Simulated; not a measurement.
# Ta3P: candidate structures, part 3 of 4

Aim: relax 2 candidate structures of Ta3P by the same steps and rank them by energy.

DFT PBE, scalar-relativistic, plane waves, PAW.

## 7. Coarse relaxation (candidate B)

Input file input.yaml:

```yaml
crystal:
  lattice:
    - [4.3963332466, 0.0, 0.0]
    - [0.0, 4.3963332466, 0.0]
    - [0.0, 0.0, 4.3963332466]
  atoms:
    - { symbol: Ta, position: [0.5, 0.0, 0.0] }
    - { symbol: Ta, position: [0.0, 0.5, 0.0] }
    - { symbol: Ta, position: [0.0, 0.0, 0.5] }
    - { symbol: P, position: [0.0, 0.0, 0.0] }
basis:
  ecutwfc: 420
kpoints:
  mp_grid: { grid: [4, 4, 4] }
hamiltonian:
  xc: pbe
scf:
  occupations: { method: gaussian, width: 0.1 }
  lower_state_search: "off"
output:
  forces: true
  stress: true
  eigenvalues: true
relax:
  adjacent_minimum: "off"
  f_tol: 0.04
  max_steps: 70
  cell: { stress_tol: 0.4 }
```

Run with:

```sh
$ dft run input.yaml --threads 1 --pin off --max-ram 2560MiB --backend cpu --events-out ev --progress --plain --runs-dir out
```

The log of the run:

```text
Warning: RAYON_NUM_THREADS=1 ignored (pool sized by the plan → 1); use --threads N
Engine: dft, aarch64-unknown-linux-gnu
Pseudopotentials: kind: paw
Pseudopotential: Ta, paw, valence charge 13, recommended cutoff 420 eV (normal), Ta.paw
Pseudopotential: P, paw, valence charge 5, recommended cutoff 420 eV (normal), P.paw
Functional definition: PBE
  parameter kappa = 0.804
  parameter beta = 0.06672455060314922
  exchange = pbe_x(kappa = kappa, mu = beta*pi^2/3)
  correlation = pbe_c(beta = beta)
Crystal: 4 atoms, lattice volume = 84.971 Å³
Basis set: ecut = 420 eV, 1647 PW (Γ), exchange–correlation on 60×60×60 points (8 copies of the dense FFT grid, shifted against one another)
Bands: 27, of which v1, the nominal top of the filled ones, is band 22 counted from 1 (21 counted from 0)
Symmetry: 48 space group operations
Space group: Pm-3m (ITA 221), of the structure as read, at distance tolerance 4.4e-5 Å
k-points: 10 of 64
Non-local potential: Ta, projectors of the file, l = 0: 3, l = 1: 2, l = 2: 2, l = 3: 1
Non-local potential: P, projectors of the file, l = 0: 2, l = 1: 2, l = 2: 2
PAW form: soft (Blöchl's): semilocal exchange-correlation on the pseudo side does not see the compensation charge
PAW one-centre angular grid: Ta, 590 points (default); XC on 64 Gauss nodes
PAW one-centre angular grid: P, 110 points (default); XC on 64 Gauss nodes
Initial density: superposition of atomic densities (neutral atoms: chi_scale 0, normalization atom), corrected by the library's trained network
Initial wavefunctions: pseudopotential atomic-orbital guess
Functional: x = pbe(κ = 0.804, μ = 0.2195149727645171), c = pbe(β = 0.06672455060314922)
SCF iter   1: F=—  HF=-30546.548963 eV  |F-HF|=—  |Δ(HF+E_count)|=         —  Δρ=7.31e-3  dr2=8.31e-2  ethr=1.77e-3  ⟨swp⟩=6.7  Hψ=1267  notcnv=0
preconditioner: auto → LDOS  [insulator: Δε(μ)=0.179 eV  Ē_g=5.107 eV  σ=0.100 eV  W_gap=0.71  n_scr=18 (ndim 8)  ℏωp=18.0 eV  f_vac=0.018  D(μ)=1.54/eV (n_scr^D=6)  ε∞_Penn≈13.4  β→1.0]
SCF iter   2: F=—  HF=-30546.531448 eV  |F-HF|=—  |Δ(HF+E_count)|=   1.75e-2  Δρ=2.86e-3  dr2=1.15e-2  ethr=1.89e-4  ⟨swp⟩=2.6  Hψ=555  notcnv=0  defer=3
preconditioner: auto → Resta (q_TF=auto, 2.445 Å⁻¹)  ε∞=13.4  [insulator: Δε(μ)=0.197 eV  Ē_g=5.124 eV  σ=0.100 eV  W_gap=0.76  n_scr=18 (ndim 8)  ℏωp=18.0 eV  f_vac=0.010  D(μ)=1.54/eV (n_scr^D=6)  ε∞_Penn≈13.4  β→0.5]
SCF iter   3: F=—  HF=-30546.528637 eV  |F-HF|=—  |Δ(HF+E_count)|=   2.81e-3  Δρ=1.13e-3  dr2=8.71e-4  ethr=2.61e-5  ⟨swp⟩=2.0  Hψ=349  notcnv=0  defer=3
SCF iter   4: F=—  HF=-30546.528834 eV  |F-HF|=—  |Δ(HF+E_count)|=   1.97e-4  Δρ=1.89e-4  dr2=2.52e-5  ethr=1.98e-6  ⟨swp⟩=2.3  Hψ=426  notcnv=0  defer=3
SCF iter   5: F=—  HF=-30546.528853 eV  |F-HF|=—  |Δ(HF+E_count)|=   1.82e-5  Δρ=4.79e-5  dr2=2.61e-6  ethr=5.72e-8  ⟨swp⟩=2.0  Hψ=352  notcnv=0  defer=3
SCF iter   6: F=—  HF=-30546.528853 eV  |F-HF|=—  |Δ(HF+E_count)|=   1.96e-7  Δρ=1.02e-5  dr2=1.72e-7  ethr=5.94e-9  ⟨swp⟩=2.1  Hψ=334  notcnv=0  defer=3
SCF iter   7: F=-30546.528853 eV  HF=-30546.528853 eV  |F-HF|=1.08e-8  |Δ(HF+E_count)|=   5.06e-8  Δρ=3.38e-6  dr2=1.42e-8  ethr=2.27e-10  ⟨swp⟩=7.7  Hψ=1146  notcnv=0
SCF 1 converged in 7 iterations: F = -30546.528853 eV  dr2 = 1.42e-8
relax step   1: F+E_penalty+E_count = -30546.52885288 eV  Δ(F+E_penalty+E_count) = +0.000e0 eV  max|allowed force component| = 5.167e-29 eV/Å  Δτ_max = 0.0000 Å  P = +25.112 GPa  Ω = 84.971 Å³  (7 SCF iters, dr2 threshold 1.00e-7 eV, accepted)
Crystal: 4 atoms, lattice volume = 98.014 Å³
Basis set: ecut = 420 eV, 1935 PW (Γ), exchange–correlation on 60×60×60 points (8 copies of the dense FFT grid, shifted against one another)
Initial density: handed on by an earlier stage of this run
Initial wavefunctions: those handed on with the density
iter 1 solved again at ethr=1.05e-3 eV; its pass at ethr=3.10e-3 eV (dr2=4.64e-1 eV) is discarded
SCF iter   1: F=—  HF=-30547.608208 eV  |F-HF|=—  |Δ(HF+E_count)|=         —  Δρ=1.24e-2  dr2=4.63e-1  ethr=1.05e-3  ⟨swp⟩=1.1  Hψ=1634  notcnv=0
preconditioner: auto → LDOS  [insulator: Δε(μ)=0.155 eV  Ē_g=4.499 eV  σ=0.100 eV  W_gap=0.64  n_scr=26 (ndim 8)  ℏωp=16.8 eV  f_vac=0.026  D(μ)=1.98/eV (n_scr^D=6)  ε∞_Penn≈14.9  β→1.0]
SCF iter   2: F=—  HF=-30547.541263 eV  |F-HF|=—  |Δ(HF+E_count)|=   6.69e-2  Δρ=1.01e-2  dr2=2.44e-1  ethr=1.05e-3  ⟨swp⟩=3.6  Hψ=494  notcnv=0
SCF iter   3: F=—  HF=-30547.464754 eV  |F-HF|=—  |Δ(HF+E_count)|=   7.65e-2  Δρ=6.98e-4  dr2=6.40e-4  ethr=5.54e-4  ⟨swp⟩=2.5  Hψ=496  notcnv=0
SCF iter   4: F=—  HF=-30547.464820 eV  |F-HF|=—  |Δ(HF+E_count)|=   6.62e-5  Δρ=1.44e-4  dr2=1.59e-5  ethr=1.45e-6  ⟨swp⟩=2.9  Hψ=486  notcnv=0
SCF iter   5: F=—  HF=-30547.464571 eV  |F-HF|=—  |Δ(HF+E_count)|=   2.49e-4  Δρ=2.88e-5  dr2=7.15e-7  ethr=3.62e-8  ⟨swp⟩=2.1  Hψ=375  notcnv=0
SCF iter   6: F=-30547.464571 eV  HF=-30547.464571 eV  |F-HF|=4.79e-9  |Δ(HF+E_count)|=   3.93e-7  Δρ=4.30e-6  dr2=1.61e-8  ethr=9.09e-10  ⟨swp⟩=8.0  Hψ=1256  notcnv=0
SCF 2 converged in 6 iterations: F = -30547.464571 eV  dr2 = 1.61e-8
relax step   2: F+E_penalty+E_count = -30547.46457141 eV  Δ(F+E_penalty+E_count) = -9.357e-1 eV  max|allowed force component| = 6.097e-30 eV/Å  Δτ_max = 0.0000 Å  P = +0.747 GPa  Ω = 98.014 Å³  energy of the carried Pulay correction = -3.939e-3 eV  (6 SCF iters, dr2 threshold 4.00e-7 eV, accepted)
Crystal: 4 atoms, lattice volume = 98.477 Å³
iter 1 solved again at ethr=8.74e-7 eV; its pass at ethr=3.10e-3 eV (dr2=3.85e-4 eV) is discarded
SCF iter   1: F=—  HF=-30547.466132 eV  |F-HF|=—  |Δ(HF+E_count)|=         —  Δρ=3.58e-4  dr2=3.78e-4  ethr=8.74e-7  ⟨swp⟩=2.2  Hψ=1367  notcnv=0
preconditioner: auto → LDOS  [insulator: Δε(μ)=0.136 eV  Ē_g=4.627 eV  σ=0.100 eV  W_gap=0.61  n_scr=26 (ndim 8)  ℏωp=16.7 eV  f_vac=0.018  D(μ)=2.64/eV (n_scr^D=18)  ε∞_Penn≈14.1  β→1.0]
SCF iter   2: F=—  HF=-30547.465783 eV  |F-HF|=—  |Δ(HF+E_count)|=   3.48e-4  Δρ=2.59e-4  dr2=1.45e-4  ethr=8.59e-7  ⟨swp⟩=2.1  Hψ=397  notcnv=0
SCF iter   3: F=—  HF=-30547.465740 eV  |F-HF|=—  |Δ(HF+E_count)|=   4.29e-5  Δρ=2.14e-5  dr2=6.02e-7  ethr=3.29e-7  ⟨swp⟩=2.0  Hψ=366  notcnv=0
SCF iter   4: F=-30547.465740 eV  HF=-30547.465740 eV  |F-HF|=8.35e-9  |Δ(HF+E_count)|=   2.28e-8  Δρ=4.18e-6  dr2=1.17e-8  ethr=9.09e-10  ⟨swp⟩=7.5  Hψ=1172  notcnv=0
SCF 3 converged in 4 iterations: F = -30547.465740 eV  dr2 = 1.17e-8
relax step   3: F+E_penalty+E_count = -30547.46574019 eV  Δ(F+E_penalty+E_count) = -1.169e-3 eV  max|allowed force component| = 1.496e-30 eV/Å  Δτ_max = 0.0000 Å  P = +0.153 GPa  Ω = 98.477 Å³  energy of the carried Pulay correction = -4.068e-3 eV  (4 SCF iters, dr2 threshold 4.00e-7 eV, accepted)
Basis set: ecut = 420 eV, 1935 PW (Γ), exchange–correlation on 64×64×64 points (8 copies of the dense FFT grid, shifted against one another)
Initial wavefunctions: pseudopotential atomic-orbital guess (no wavefunctions were taken with the density)
iter 1 solved again at ethr=3.51e-7 eV; its pass at ethr=3.10e-3 eV (dr2=1.54e-4 eV) is discarded
SCF iter   1: F=—  HF=-30547.470907 eV  |F-HF|=—  |Δ(HF+E_count)|=         —  Δρ=5.68e-4  dr2=1.67e-5  ethr=3.51e-7  ⟨swp⟩=4.1  Hψ=1982  notcnv=0
preconditioner: auto → LDOS  [insulator: Δε(μ)=0.135 eV  Ē_g=4.631 eV  σ=0.100 eV  W_gap=0.61  n_scr=26 (ndim 8)  ℏωp=16.7 eV  f_vac=0.020  D(μ)=2.68/eV (n_scr^D=18)  ε∞_Penn≈14.1  β→1.0]
SCF iter   2: F=—  HF=-30547.472796 eV  |F-HF|=—  |Δ(HF+E_count)|=   1.89e-3  Δρ=2.95e-5  dr2=8.11e-7  ethr=3.80e-8  ⟨swp⟩=2.3  Hψ=460  notcnv=0
SCF iter   3: F=—  HF=-30547.472792 eV  |F-HF|=—  |Δ(HF+E_count)|=   4.79e-6  Δρ=6.56e-6  dr2=7.03e-8  ethr=1.84e-9  ⟨swp⟩=3.0  Hψ=523  notcnv=0
SCF iter   4: F=—  HF=-30547.472792 eV  |F-HF|=—  |Δ(HF+E_count)|=   4.91e-9  Δρ=2.77e-6  dr2=1.56e-8  ethr=1.60e-10  ⟨swp⟩=3.2  Hψ=588  notcnv=0
SCF iter   5: F=-30547.472792 eV  HF=-30547.472792 eV  |F-HF|=3.97e-10  |Δ(HF+E_count)|=   4.27e-9  Δρ=6.93e-7  dr2=6.16e-10  ethr=5.82e-12  ⟨swp⟩=5.1  Hψ=1201  notcnv=0
SCF 4 converged in 5 iterations: F = -30547.472792 eV  dr2 = 6.16e-10
relax step   4: F+E_penalty+E_count = -30547.47279153 eV  Δ(F+E_penalty+E_count) = -7.051e-3 eV  max|allowed force component| = 6.870e-30 eV/Å  Δτ_max = 0.0000 Å  P = +0.220 GPa  Ω = 98.477 Å³  stress off target by 2.20e-1 GPa  SCF on the basis re-selected at this cell (its energy is not comparable with the rows above)  (5 SCF iters)
basis re-selected at this cell: Δ(F+E_penalty+E_count) = -7.051e-3 eV, ΔP = +0.067 GPa vs the last step (what re-selecting the basis moved, of the pressure what is left beyond the Pulay correction that the steps carried, after the strain that the cell walked since its last selection, with what the two solves' SCF thresholds leave and, on support functions, any second-order correction that the steps lacked; it is no measure of the basis error at this ecutwfc). The dense FFT grid was sized anew with the basis: this SCF ran on 32×32×32 points, the steps before it on 30×30×30, so part of this shift can come from that change (see relax.cell in the input reference). This SCF's stress stands 2.20e-1 GPa from its target on what of the cell is left free (relax.cell.stress_tol is 4.00e-1 GPa) and its largest allowed force component is 6.87e-30 eV/Å (relax.f_tol is 4.00e-2 eV/Å): within both
SCF converged after 5 iterations
Free energy (F): -30547.472792 eV
Harris-Foulkes:  -30547.472792 eV  (|F-HF|=3.97e-10)
Internal energy: -30547.459379 eV  (E = F + TS)
E sigma→0 (E₀):  -30547.466085 eV
Entropy (-TS):   -0.013412 eV (-3.353 meV/atom)
Fermi energy:    10.927977 eV
--- Per-component energies (eV) ---
  E_band       = -631.960000
  E_kinetic    = 1167.106816
  E_local      = -3110.972761  (includes V_loc(G=0)·N_el)
  E_nonlocal   = 76.859934
  E_hartree    = 1124.275132
  E_xc         = -713.507138
  E_vxc        = -668.209365  (∫ρ·V_xc dr)
  E_paw        = -25758.575295  (= ΣΔE_a)
  E_vpaw       = -345.295382  (= ΣTr[D̂ρ^β])
  E_aug_tail   = 0.000446  (compensation charges beyond the density's cutoff)
  E_ewald      = -3332.646514
  E_smearing   = -0.013412  (= −TS)
  E_closure    = 0.000000  (closes the sum)
  Σ components = -30547.472792   (vs F -30547.472792, Δ=0.00e0)
--- Forces (eV/Å), atoms counted from 1 ---
  atom   1  Ta    -0.00000000    -0.00000000     0.00000000
  atom   2  Ta    -0.00000000    -0.00000000     0.00000000
  atom   3  Ta    -0.00000000     0.00000000     0.00000000
  atom   4  P      0.00000000    -0.00000000     0.00000000
  max |Σ_I F_I| component: 1.04e-29 eV/Å
--- Stress (GPa, compression-positive) ---
        0.219962      -0.000000       0.000000
       -0.000000       0.219962       0.000000
        0.000000       0.000000       0.219962
  P = ⅓ Tr σ = 0.2200 GPa (2.200 kbar)
--- Band table (eV; the first three rows and the last of 10) ---
  k-point 0: bands = ["-57.4835", "-57.4570", "-57.4570", "-24.1777", "-24.1777", "-24.1777", "-23.9050", "-23.9050", "-23.9050", "-23.8466", "-23.8466", "-23.8466", "-2.6250", "6.7637", "8.0639", "8.0639", "8.0639", "8.2347", "8.2347", "8.2347", "9.0526", "9.0526", "11.3833", "11.3833", "12.5653", "12.5653", "12.5653"]
  k-point 1: bands = ["-57.4801", "-57.4603", "-57.4569", "-24.1576", "-24.1576", "-24.1453", "-23.9128", "-23.9128", "-23.9064", "-23.8908", "-23.8598", "-23.8598", "-2.2217", "5.9282", "7.3641", "7.4259", "7.4259", "8.1667", "8.9974", "8.9974", "9.2562", "9.6047", "11.4023", "11.9503", "12.2732", "12.4900", "12.4900"]
  k-point 2: bands = ["-57.4746", "-57.4656", "-57.4569", "-24.1337", "-24.1337", "-24.0952", "-23.9528", "-23.9274", "-23.9274", "-23.9079", "-23.8700", "-23.8700", "-1.7218", "4.5108", "7.1622", "7.1622", "8.1903", "8.2805", "8.8959", "9.3711", "9.3711", "10.6279", "11.3240", "11.3390", "11.9839", "12.4301", "12.5041"]
  k-point 9: bands = ["-57.4655", "-57.4655", "-57.4655", "-24.4176", "-24.0450", "-24.0450", "-24.0450", "-23.9257", "-23.9257", "-23.8124", "-23.8124", "-23.8124", "0.5510", "3.7204", "3.7204", "3.7204", "9.0046", "10.6511", "10.6511", "10.6511", "10.7698", "10.7698", "10.7698", "11.6574", "11.6574", "11.6574", "13.2683"]
--- Relaxed structure (3 steps of the walk, 3 accepted, 1 SCFs on fresh bases) ---
  F+E_penalty+E_count = -30547.47279153 eV   max|allowed force component| = 6.870e-30 eV/Å   (the final SCF, on the basis selected at the relaxed cell)
  cell:  # Å, volume = 98.4773 Å³
    - [4.617908443344644, -1.1555579666323415e-33, -7.703719777548943e-34]
    - [-1.1555579666323415e-33, 4.617908443344644, 0.0]
    - [-1.2839532962581571e-33, 0.0, 4.617908443344644]
  atoms:
    - { symbol: Ta, position: [0.5, 7.009222773097778e-34, -9.856719524668856e-35] }
    - { symbol: Ta, position: [-7.155248247537344e-34, 0.5, -4.015700547087342e-35] }
    - { symbol: Ta, position: [-7.447299196416469e-34, 2.044356642153517e-34, 0.5] }
    - { symbol: P, position: [-2.4824330654721656e-34, 3.21256043766983e-34, -5.475955291482638e-35] }
```

Run time: 5.6 s. Hardware: 1 thread of Arm Neoverse V2, shared host; peak memory 0.34 GiB.

Relaxation path:

```csv
step,energy from step 1 (eV/cell),largest force component (eV/Å),pressure (GPa),volume (Å³)
1,0.0000,0.0000,25.11,84.97
2,-0.9357,0.0000,0.75,98.01
3,-0.9369,0.0000,0.15,98.48
4,-0.9439,0.0000,0.22,98.48
```

Step 1 is the start. Step 4 repeats the geometry before it on a plane-wave basis chosen anew for that cell, so its energy need not be comparable with the rows above.

|  | before | after | change |
| --- | --- | --- | --- |
| a (Å) | 4.396 | 4.618 | +5.0 % |
| b (Å) | 4.396 | 4.618 | +5.0 % |
| c (Å) | 4.396 | 4.618 | +5.0 % |
| volume (Å³/atom) | 21.24 | 24.62 | +15.9 % |
| shortest distance (Å) | 2.198 | 2.309 | +5.0 % |
| space group (0.01 Å) | Pm-3m | Pm-3m | same |

The run keeps the 48 symmetry operations of the start, so it could not have lowered the symmetry.

## 8. The relaxation (candidate B)

Input file input.yaml:

```yaml
crystal:
  lattice:
    - [4.6179084433, 0.0, 0.0]
    - [0.0, 4.6179084433, 0.0]
    - [0.0, 0.0, 4.6179084433]
  atoms:
    - { symbol: Ta, position: [0.5, 0.0, 0.0] }
    - { symbol: Ta, position: [0.0, 0.5, 0.0] }
    - { symbol: Ta, position: [0.0, 0.0, 0.5] }
    - { symbol: P, position: [0.0, 0.0, 0.0] }
basis:
  ecutwfc: 420
kpoints:
  mp_grid: { grid: [10, 10, 10] }
hamiltonian:
  xc: pbe
scf:
  occupations: { method: gaussian, width: 0.1 }
output:
  forces: true
  stress: true
  eigenvalues: true
relax:
  adjacent_minimum: "off"
  f_tol: 0.01
  max_steps: 80
  cell: { stress_tol: 0.05 }
```

Run with:

```sh
$ dft run input.yaml --threads 1 --pin off --max-ram 2560MiB --backend cpu --events-out ev --progress --plain --runs-dir out
```

The log of the run, cut to the lines that bear on the results:

```text
Warning: RAYON_NUM_THREADS=1 ignored (pool sized by the plan → 1); use --threads N
[...]
[... 4 set-up lines as earlier in the session ...]
[...]
Crystal: 4 atoms, lattice volume = 98.477 Å³
[...]
  cell:  # Å, volume = 98.6382 Å³
    - [4.620422858063345, -5.623564974333825e-35, -1.6049416203226965e-35]
    - [-5.623564974333825e-35, 4.620422858063345, 0.0]
    - [2.407412430484045e-34, 0.0, 4.620422858063345]
  atoms:
    - { symbol: Ta, position: [0.5, 1.0606301901212842e-39, 7.424411368385297e-40] }
    - { symbol: Ta, position: [8.485041449850678e-40, 0.5, -9.545671752579004e-40] }
    - { symbol: Ta, position: [7.636537390994116e-39, 7.848663432975387e-39, 0.5] }
    - { symbol: P, position: [8.485041631602905e-40, -6.363781140727918e-40, 3.181890607899934e-40] }
```

It took 26 s on 1 thread of Arm Neoverse V2, shared host; peak memory 0.41 GiB.

Relaxation path:

| step | E - E(step 1) (eV/cell) | largest force component (eV/Å) | pressure (GPa) | volume (Å³) |
| --- | --- | --- | --- | --- |
| 1 | 0.0000 | 0.0000 | 0.20 | 98.48 |
| 2 | 0.0000 | 0.0000 | -0.08 | 98.71 |
| 3 | -0.0001 | 0.0000 | 0.00 | 98.64 |
| 4 | -0.0001 | 0.0000 | 0.00 | 98.64 |

Step 1 is the start. Step 4 repeats the geometry before it on a plane-wave basis chosen anew for that cell, so its energy need not be comparable with the rows above.

|  | before | after | change |
| --- | --- | --- | --- |
| a (Å) | 4.618 | 4.620 | +0.1 % |
| b (Å) | 4.618 | 4.620 | +0.1 % |
| c (Å) | 4.618 | 4.620 | +0.1 % |
| volume (Å³/atom) | 24.62 | 24.66 | +0.2 % |
| shortest distance (Å) | 2.309 | 2.310 | +0.1 % |
| space group (0.01 Å) | Pm-3m | Pm-3m | same |

The run keeps the 48 symmetry operations of the start, so it could not have lowered the symmetry.

## 9. Reference for the rattle test (candidate B)

Input file input.yaml:

```yaml
crystal:
  lattice:
    - [4.6204228581, 0.0, 0.0]
    - [0.0, 4.6204228581, 0.0]
    - [0.0, 0.0, 9.2408457161]
  atoms:
    - { symbol: Ta, position: [0.5, 0.0, 0.0] }
    - { symbol: Ta, position: [0.5, 0.0, 0.5] }
    - { symbol: Ta, position: [0.0, 0.5, 0.5] }
    - { symbol: Ta, position: [0.0, 0.5, 0.0] }
    - { symbol: Ta, position: [0.0, 0.0, 0.25] }
    - { symbol: Ta, position: [0.0, 0.0, 0.75] }
    - { symbol: P, position: [0.0, 1.0, 0.0] }
    - { symbol: P, position: [0.0, 1.0, 0.5] }
basis:
  ecutwfc: 420
kpoints:
  mp_grid: { grid: [6, 6, 4] }
hamiltonian:
  xc: pbe
scf:
  occupations: { method: gaussian, width: 0.1 }
output:
  forces: true
  stress: true
  eigenvalues: true
```

Run with:

```sh
$ dft run input.yaml --threads 1 --pin off --max-ram 2560MiB --backend cpu --events-out ev --progress --plain --runs-dir out
```

The log of the run, cut to the lines that bear on the results:

```text
[...]
SCF converged after 6 iterations
Free energy (F): -61095.019584 eV
[...]
E sigma→0 (E₀):  -61094.999214 eV
Entropy (-TS):   -0.040740 eV (-5.093 meV/atom)
Fermi energy:    10.850830 eV
[...]
--- Forces (eV/Å), atoms counted from 1 ---
  atom   1  Ta     0.00000000    -0.00000000    -0.00000000
  atom   2  Ta     0.00000000    -0.00000000    -0.00000000
  atom   3  Ta     0.00000000     0.00000000     0.00000000
[...]
  atom   5  Ta     0.00000000     0.00000000     0.00000000
  atom   6  Ta     0.00000000     0.00000000     0.00000000
  atom   7  P     -0.00000000     0.00000000    -0.00000000
  atom   8  P     -0.00000000     0.00000000     0.00000000
[...]
--- Stress (GPa, compression-positive) ---
        0.030548      -0.000000       0.000000
       -0.000000       0.030548      -0.000000
        0.000000      -0.000000      -0.002007
  P = ⅓ Tr σ = 0.0197 GPa (0.197 kbar)
--- Band table (eV; the first three rows and the last of 30) ---
[...]
```

Wall time 15 s (1 thread of Arm Neoverse V2, shared host); peak memory 0.52 GiB.

The cell is 2 times the relaxed one, so that distortions of longer period can show.

(Continued in part 4 of 4.)
